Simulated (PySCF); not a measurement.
# RbI at other levels of theory, part 2 of 3

PySCF 2.14.0; each run moves one setting of the base script, with the edits that it forces.

## (3) MP2

Edit 1 changes step after the SCF: optimize → mp2.

File input.py:

```python
from pyscf import gto, scf, mp

mol = gto.M(
    atom='Rb 0 0 0; I 0 0 3.134',
    basis='sbkjc',
    ecp={'Rb': 'sbkjc', 'I': 'sbkjc'},
    charge=0,
    spin=0,
    verbose=4,
)
mf = scf.RHF(mol)
mf.kernel()
mp.MP2(mf).kernel()
mf.dip_moment()
print('orbital energies (hartree):', mf.mo_energy[..., max(0, mol.nelec[1]-3):mol.nelec[0]+3].round(4))
```

Started as:

```
> OMP_NUM_THREADS=1 python input.py
```

Output:

```text
PySCF version 2.14.0

[INPUT] verbose = 4
[INPUT] num. atoms = 2
[INPUT] num. electrons = 8
[INPUT] charge = 0
[INPUT] spin (= nelec alpha-beta = 2S) = 0
[INPUT] symmetry False subgroup None
[INPUT] Mole.unit = angstrom
[INPUT] Symbol           X                Y                Z      unit          X                Y                Z       unit  Magmom
[INPUT]  1 Rb     0.000000000000   0.000000000000   0.000000000000 AA    0.000000000000   0.000000000000   0.000000000000 Bohr   0.0
[INPUT]  2 I      0.000000000000   0.000000000000   3.134000000000 AA    0.000000000000   0.000000000000   5.922401674387 Bohr   0.0

nuclear repulsion = 1.18195292802808
number of shells = 8
number of NR pGTOs = 36
number of NR cGTOs = 16
basis = sbkjc
ecp = {'Rb': 'sbkjc', 'I': 'sbkjc'}

******** <class 'pyscf.scf.hf.RHF'> ********
method = RHF
initial guess = minao
damping factor = 0
level_shift factor = 0
DIIS = <class 'pyscf.scf.diis.CDIIS'>
diis_start_cycle = 1
diis_space = 8
diis_damp = 0
SCF conv_tol = 1e-09
SCF conv_tol_grad = None
SCF max_cycles = 50
direct_scf = True
direct_scf_tol = 1e-13
Set gradient conv threshold to 3.16228e-05
Initial guess from minao.
init E= -10.9714818139204
  HOMO = -0.251615182296904  LUMO = -0.0331858678721363  gap/eV = 5.94376
cycle= 1 E= -11.4306088712532  delta_E= -0.459  |g|= 0.157  |ddm|=  1.9
  HOMO = -0.235748559607162  LUMO = -0.0190157087717194  gap/eV = 5.89760
cycle= 2 E= -11.4453683715494  delta_E= -0.0148  |g|= 0.0209  |ddm|= 0.442
  HOMO = -0.272179133524789  LUMO = -0.0188445413190638  gap/eV = 6.89359
cycle= 3 E= -11.4456375206997  delta_E= -0.000269  |g|= 0.00349  |ddm|= 0.0553
  HOMO = -0.272419769191141  LUMO = -0.0188559488316503  gap/eV = 6.89982
cycle= 4 E= -11.4456658401703  delta_E= -2.83e-05  |g|= 0.000804  |ddm|= 0.0174
  HOMO = -0.272209344947101  LUMO = -0.0188983977385918  gap/eV = 6.89294
cycle= 5 E= -11.4456674304151  delta_E= -1.59e-06  |g|= 0.000118  |ddm|= 0.00431
  HOMO = -0.272197433137458  LUMO = -0.0189146170442054  gap/eV = 6.89218
cycle= 6 E= -11.4456674552589  delta_E= -2.48e-08  |g|= 1.94e-05  |ddm|= 0.000784
  HOMO = -0.272189749637581  LUMO = -0.0189164076915859  gap/eV = 6.89192
cycle= 7 E= -11.4456674559186  delta_E= -6.6e-10  |g|= 3.07e-06  |ddm|= 0.000112
  HOMO = -0.272189255505129  LUMO = -0.0189166108401598  gap/eV = 6.89190
Extra cycle  E= -11.4456674559277  delta_E= -9.16e-12  |g|= 7.17e-07  |ddm|= 1.11e-05
converged SCF energy = -11.4456674559277

******** <class 'pyscf.mp.mp2.RMP2'> ********
nocc = 4, nmo = 16
E(RMP2) = -11.4611265318589  E_corr = -0.0154590759312282
E(SCS-RMP2) = -11.461275012426  E_corr = -0.0156075564982869
E_corr(same-spin) = -0.00339615532983115
E_corr(oppo-spin) = -0.0120629206013971
Dipole moment(X, Y, Z, Debye): -0.00000, -0.00000, -14.18324
orbital energies (hartree): [-0.2834 -0.2722 -0.2722 -0.0189  0.0197  0.0197]
```

Wall time 0.74 s (1 thread of Arm Neoverse V1, shared host).

Result: E(SCF) = -11.445667 Eh (no change), 7 cycles, E(MP2) − E(SCF) = -0.01546 Eh, μ = 14.18 D (of the SCF density).

The bond length is a typed value, not an optimised one.

## (4) CASSCF

Edit 2 changes step after the SCF: optimize → casscf; active space: none → 6 electrons in 8 orbitals.

File input.py:

```python
from pyscf import gto, scf, mcscf

mol = gto.M(
    atom='Rb 0 0 0; I 0 0 3.134',
    basis='sbkjc',
    ecp={'Rb': 'sbkjc', 'I': 'sbkjc'},
    charge=0,
    spin=0,
    verbose=4,
)
mf = scf.RHF(mol)
mf.kernel()
mc = mcscf.CASSCF(mf, 8, 6)
mc.kernel()
mc.analyze()
mf.dip_moment()
print('orbital energies (hartree):', mf.mo_energy[..., max(0, mol.nelec[1]-3):mol.nelec[0]+3].round(4))
```

Started as:

```
> OMP_NUM_THREADS=1 python input.py
```

Output:

```text
PySCF version 2.14.0

[INPUT] verbose = 4
[INPUT] num. atoms = 2
[INPUT] num. electrons = 8
[INPUT] charge = 0
[INPUT] spin (= nelec alpha-beta = 2S) = 0
[INPUT] symmetry False subgroup None
[INPUT] Mole.unit = angstrom
[INPUT] Symbol           X                Y                Z      unit          X                Y                Z       unit  Magmom
[INPUT]  1 Rb     0.000000000000   0.000000000000   0.000000000000 AA    0.000000000000   0.000000000000   0.000000000000 Bohr   0.0
[INPUT]  2 I      0.000000000000   0.000000000000   3.134000000000 AA    0.000000000000   0.000000000000   5.922401674387 Bohr   0.0

nuclear repulsion = 1.18195292802808
number of shells = 8
number of NR pGTOs = 36
number of NR cGTOs = 16
basis = sbkjc
ecp = {'Rb': 'sbkjc', 'I': 'sbkjc'}

******** <class 'pyscf.scf.hf.RHF'> ********
method = RHF
initial guess = minao
damping factor = 0
level_shift factor = 0
DIIS = <class 'pyscf.scf.diis.CDIIS'>
diis_start_cycle = 1
diis_space = 8
diis_damp = 0
SCF conv_tol = 1e-09
SCF conv_tol_grad = None
SCF max_cycles = 50
direct_scf = True
direct_scf_tol = 1e-13
Set gradient conv threshold to 3.16228e-05
Initial guess from minao.
init E= -10.9714818139204
  HOMO = -0.251615182296904  LUMO = -0.0331858678721363  gap/eV = 5.94376
cycle= 1 E= -11.4306088712532  delta_E= -0.459  |g|= 0.157  |ddm|=  1.9
  HOMO = -0.235748559607162  LUMO = -0.0190157087717194  gap/eV = 5.89760
cycle= 2 E= -11.4453683715494  delta_E= -0.0148  |g|= 0.0209  |ddm|= 0.442
  HOMO = -0.272179133524789  LUMO = -0.0188445413190638  gap/eV = 6.89359
cycle= 3 E= -11.4456375206997  delta_E= -0.000269  |g|= 0.00349  |ddm|= 0.0553
  HOMO = -0.272419769191141  LUMO = -0.0188559488316503  gap/eV = 6.89982
cycle= 4 E= -11.4456658401703  delta_E= -2.83e-05  |g|= 0.000804  |ddm|= 0.0174
  HOMO = -0.272209344947101  LUMO = -0.0188983977385918  gap/eV = 6.89294
cycle= 5 E= -11.4456674304151  delta_E= -1.59e-06  |g|= 0.000118  |ddm|= 0.00431
  HOMO = -0.272197433137458  LUMO = -0.0189146170442054  gap/eV = 6.89218
cycle= 6 E= -11.4456674552589  delta_E= -2.48e-08  |g|= 1.94e-05  |ddm|= 0.000784
  HOMO = -0.272189749637581  LUMO = -0.0189164076915859  gap/eV = 6.89192
cycle= 7 E= -11.4456674559186  delta_E= -6.6e-10  |g|= 3.07e-06  |ddm|= 0.000112
  HOMO = -0.272189255505129  LUMO = -0.0189166108401598  gap/eV = 6.89190
Extra cycle  E= -11.4456674559277  delta_E= -9.16e-12  |g|= 7.17e-07  |ddm|= 1.11e-05
converged SCF energy = -11.4456674559277

******** <class 'pyscf.mcscf.mc1step.CASSCF'> ********
CAS (3e+3e, 8o), ncore = 1, nvir = 7
max_cycle_macro = 50
max_cycle_micro = 4
conv_tol = 1e-07
conv_tol_grad = None
orbital rotation max_stepsize = 0.02
orbital rotation threshold for CI restart = 0.01
augmented hessian ah_max_cycle = 30
augmented hessian ah_conv_tol = 1e-12
augmented hessian ah_linear dependence = 1e-14
augmented hessian ah_level shift = 1e-08
augmented hessian ah_start_tol = 2.5
augmented hessian ah_start_cycle = 3
augmented hessian ah_grad_trust_region = 3
kf_trust_region = 3
kf_interval = 4
ci_response_space = 4
ci_grad_trust_region = 3
with_dep4 0
natorb = False
canonicalization = True
sorting_mo_energy = False
ao2mo_level = 2
internal_rotation = False
******** <class 'pyscf.fci.direct_spin1.FCISolver'> ********
max. cycles = 50
conv_tol = 1e-08
davidson only = False
linear dependence = 1e-12
level shift = 0.001
max iter space = 12
nroots = 1
pspace_size = 400
spin = None
CASCI E = -11.4458585990640  S^2 = 0.0000000
Set conv_tol_grad to 0.000316228
macro iter   1 ( 21 JK    4 micro), CASSCF E = -11.4480412257930  dE = -2.18262673e-03  S^2 = 0.0000000
               |grad[o]|=0.000874  |grad[c]|=0.00747  |ddm|=0.0191  |maxRot[o]|=0.303
macro iter   2 ( 21 JK    4 micro), CASSCF E = -11.4539741687847  dE = -5.93294299e-03  S^2 = 0.0000000
               |grad[o]|=0.0104  |grad[c]|=0.00871  |ddm|=0.0187  |maxRot[o]|=0.314
macro iter   3 ( 21 JK    4 micro), CASSCF E = -11.4589709720302  dE = -4.99680325e-03  S^2 = 0.0000000
               |grad[o]|=0.0141  |grad[c]|=0.00562  |ddm|=0.00544  |maxRot[o]|=0.314
macro iter   4 ( 21 JK    4 micro), CASSCF E = -11.4609778886987  dE = -2.00691667e-03  S^2 = 0.0000000
               |grad[o]|=0.00752  |grad[c]|=0.00285  |ddm|=0.00392  |maxRot[o]|=0.263
macro iter   5 ( 21 JK    4 micro), CASSCF E = -11.4611343206301  dE = -1.56431931e-04  S^2 = 0.0000000
               |grad[o]|=0.000956  |grad[c]|=0.000935  |ddm|=0.001  |maxRot[o]|=0.287
macro iter   6 ( 21 JK    4 micro), CASSCF E = -11.4612062169721  dE = -7.18963420e-05  S^2 = 0.0000000
               |grad[o]|=0.000531  |grad[c]|=0.000965  |ddm|=0.00108  |maxRot[o]|=0.213
macro iter   7 ( 21 JK    4 micro), CASSCF E = -11.4612287554648  dE = -2.25384927e-05  S^2 = 0.0000000
               |grad[o]|=0.000315  |grad[c]|=0.00052  |ddm|=0.000253  |maxRot[o]|=0.311
macro iter   8 ( 21 JK    4 micro), CASSCF E = -11.4612418902372  dE = -1.31347725e-05  S^2 = 0.0000000
               |grad[o]|=0.00026  |grad[c]|=0.00055  |ddm|=0.000323  |maxRot[o]|=0.311
macro iter   9 (  9 JK    2 micro), CASSCF E = -11.4612429239304  dE = -1.03369316e-06  S^2 = 0.0000000
               |grad[o]|=0.000213  |grad[c]|=0.000359  |ddm|=0.000319  |maxRot[o]|=0.0297
macro iter  10 (  5 JK    1 micro), CASSCF E = -11.4612430303564  dE = -1.06425983e-07  S^2 = 0.0000000
               |grad[o]|=0.000107  |grad[c]|=0.000191  |ddm|=7.77e-05  |maxRot[o]|=0.00971
macro iter  11 (  5 JK    1 micro), CASSCF E = -11.4612430581384  dE = -2.77820114e-08  S^2 = 0.0000000
               |grad[o]|=6.98e-05  |grad[c]|=0.000104  |ddm|=5.7e-05  |maxRot[o]|=0.00445
1-step CASSCF converged in  11 macro (187 JK  36 micro) steps
CASSCF canonicalization
Density matrix diagonal elements [1.98891953e+00 1.98952879e+00 1.98955196e+00 9.29120502e-03
 6.95207176e-03 1.00791984e-02 1.90984019e-03 3.76740526e-03]
CASSCF energy = -11.4612430581384
CASCI E = -11.4612430581384  E(CI) = -6.59619778242890  S^2 = 0.0000000
Natural occ [1.98987736e+00 1.98981058e+00 1.98952934e+00 1.03732512e-02
 1.00569337e-02 1.00565862e-02 2.17981868e-04 7.79687058e-05]
Natural orbital (expansion on meta-Lowdin AOs) in CAS space
               #1        #2        #3        #4        #5
0 Rb 5s         -0.00000  -0.00000  -0.24017   0.52666  -0.00002
0 Rb 6s         -0.00000   0.00000   0.05747  -0.17595   0.00001
0 Rb 5px         0.00398   0.09250  -0.00001   0.00001   0.28455
0 Rb 5py         0.09180  -0.00401   0.00000  -0.00000  -0.00612
0 Rb 5pz        -0.00000   0.00000  -0.03214   0.13521   0.00001
0 Rb 6px         0.00266   0.06152  -0.00000   0.00001   0.18255
0 Rb 6py         0.06127  -0.00267   0.00000  -0.00000  -0.00383
0 Rb 6pz        -0.00000   0.00001   0.02399  -0.05272   0.00005
1 I 5s          -0.00001   0.00005   0.02360  -0.06832  -0.00000
1 I 6s          -0.00000   0.00001   0.03106  -0.10073   0.00002
1 I 5px          0.04151   0.95679  -0.00006  -0.00001  -0.28756
1 I 5py          0.95688  -0.04151   0.00001   0.00000   0.00599
1 I 5pz         -0.00001   0.00006   0.94335   0.32443  -0.00002
1 I 6px          0.01150   0.26520  -0.00002   0.00004   0.89587
1 I 6py          0.26517  -0.01151   0.00000  -0.00001  -0.01857
1 I 6pz         -0.00000   0.00001   0.21443  -0.74198   0.00004
               #6        #7        #8
0 Rb 5s          0.00000   0.54617  -0.00000
0 Rb 6s         -0.00000   0.17999   0.00001
0 Rb 5px         0.00555   0.00001   0.93621
0 Rb 5py         0.27600  -0.00001  -0.04072
0 Rb 5pz        -0.00000   0.54015  -0.00002
0 Rb 6px         0.00375   0.00002   0.12492
0 Rb 6py         0.18105  -0.00000  -0.00543
0 Rb 6pz        -0.00001   0.30318  -0.00002
1 I 5s           0.00000  -0.15620   0.00001
1 I 6s          -0.00000   0.29891  -0.00004
1 I 5px         -0.00597   0.00001  -0.00832
1 I 5py         -0.28719  -0.00000   0.00036
1 I 5pz          0.00000   0.03902  -0.00000
1 I 6px          0.01878  -0.00004  -0.32549
1 I 6py          0.89896   0.00001   0.01416
1 I 6pz         -0.00001   0.41275  -0.00000
<mo_coeff-mcscf|mo_coeff-hf>  1      1        0.99758140
<mo_coeff-mcscf|mo_coeff-hf>  2      2        0.99747305
<mo_coeff-mcscf|mo_coeff-hf>  3      3        0.99994365
<mo_coeff-mcscf|mo_coeff-hf>  4      4        0.99994664
<mo_coeff-mcscf|mo_coeff-hf>  5      12      -0.92943879
<mo_coeff-mcscf|mo_coeff-hf>  6      14       0.91063776
<mo_coeff-mcscf|mo_coeff-hf>  7      13       0.92234337
<mo_coeff-mcscf|mo_coeff-hf>  8      8        0.56507953
<mo_coeff-mcscf|mo_coeff-hf>  8      11       0.64338028
<mo_coeff-mcscf|mo_coeff-hf>  9      6        0.52654794
<mo_coeff-mcscf|mo_coeff-hf>  9      9        0.76512142
<mo_coeff-mcscf|mo_coeff-hf>  10     5        0.88329473
<mo_coeff-mcscf|mo_coeff-hf>  11     7       -0.86746053
<mo_coeff-mcscf|mo_coeff-hf>  12     6       -0.77781984
<mo_coeff-mcscf|mo_coeff-hf>  12     9        0.54539159
<mo_coeff-mcscf|mo_coeff-hf>  13     8       -0.70694193
<mo_coeff-mcscf|mo_coeff-hf>  13     11       0.69447640
<mo_coeff-mcscf|mo_coeff-hf>  14     10       0.92645373
<mo_coeff-mcscf|mo_coeff-hf>  15     15       0.94381575
<mo_coeff-mcscf|mo_coeff-hf>  16     16       0.95546100
** Largest CI components **
  [alpha occ-orbitals] [beta occ-orbitals]            CI coefficient
  [0 1 2]              [0 1 2]                        -0.991587904579
 ** Mulliken pop on meta-lowdin orthogonal AOs  **
 ** Mulliken pop  **
pop of  0 Rb 5s           0.17144
pop of  0 Rb 6s           0.00693
pop of  0 Rb 5px          0.01794
pop of  0 Rb 5py          0.01757
pop of  0 Rb 5pz          0.00515
pop of  0 Rb 6px          0.00788
pop of  0 Rb 6py          0.00781
pop of  0 Rb 6pz          0.00305
pop of  1 I 5s            1.92900
pop of  1 I 6s            0.01447
pop of  1 I 5px           1.82583
pop of  1 I 5py           1.82624
pop of  1 I 5pz           1.77177
pop of  1 I 6px           0.14829
pop of  1 I 6py           0.14831
pop of  1 I 6pz           0.09830
 ** Mulliken atomic charges  **
charge of    0Rb =      0.76222
charge of    1I =     -0.76222
Mulliken spin population analysis on meta-Lowdin AOs:
 ** Mulliken pop on meta-lowdin orthogonal AOs  **
 ** Mulliken pop  **
pop of  0 Rb 5s          -0.00000
pop of  0 Rb 6s           0.00000
pop of  0 Rb 5px          0.00000
pop of  0 Rb 5py          0.00000
pop of  0 Rb 5pz         -0.00000
pop of  0 Rb 6px          0.00000
pop of  0 Rb 6py          0.00000
pop of  0 Rb 6pz          0.00000
pop of  1 I 5s           -0.00000
pop of  1 I 6s            0.00000
pop of  1 I 5px           0.00000
pop of  1 I 5py          -0.00000
pop of  1 I 5pz          -0.00000
pop of  1 I 6px           0.00000
pop of  1 I 6py           0.00000
pop of  1 I 6pz          -0.00000
 ** Mulliken atomic charges  **
charge of    0Rb =      1.00000
charge of    1I =      7.00000
spop of 0 Rb 5s        -0.00000
spop of 0 Rb 6s         0.00000
spop of 0 Rb 5px        0.00000
spop of 0 Rb 5py        0.00000
spop of 0 Rb 5pz       -0.00000
spop of 0 Rb 6px        0.00000
spop of 0 Rb 6py        0.00000
spop of 0 Rb 6pz        0.00000
spop of 1 I 5s         -0.00000
spop of 1 I 6s          0.00000
spop of 1 I 5px         0.00000
spop of 1 I 5py        -0.00000
spop of 1 I 5pz        -0.00000
spop of 1 I 6px         0.00000
spop of 1 I 6py         0.00000
spop of 1 I 6pz        -0.00000
Mulliken atomic spins:
spin of  0Rb =      0.00000
spin of  1I =      0.00000
Dipole moment(X, Y, Z, Debye): -0.00000, -0.00000, -14.18324
orbital energies (hartree): [-0.2834 -0.2722 -0.2722 -0.0189  0.0197  0.0197]
```

It took 2.5 s on 1 thread of Arm Neoverse V1, shared host.

Result: E(SCF) = -11.445667 Eh (no change), 7 cycles, E(CAS) − E(SCF) = -0.01558 Eh, μ = 14.18 D (of the SCF density).

The bond length is a typed value, not an optimised one.

Natural occupations of the active orbitals: 1.99, 1.99, 1.99, 0.01, 0.01, 0.01, 0.00, 0.00. All lie within 0.1 of a whole number.

(Part 2 of 3 ends here.)
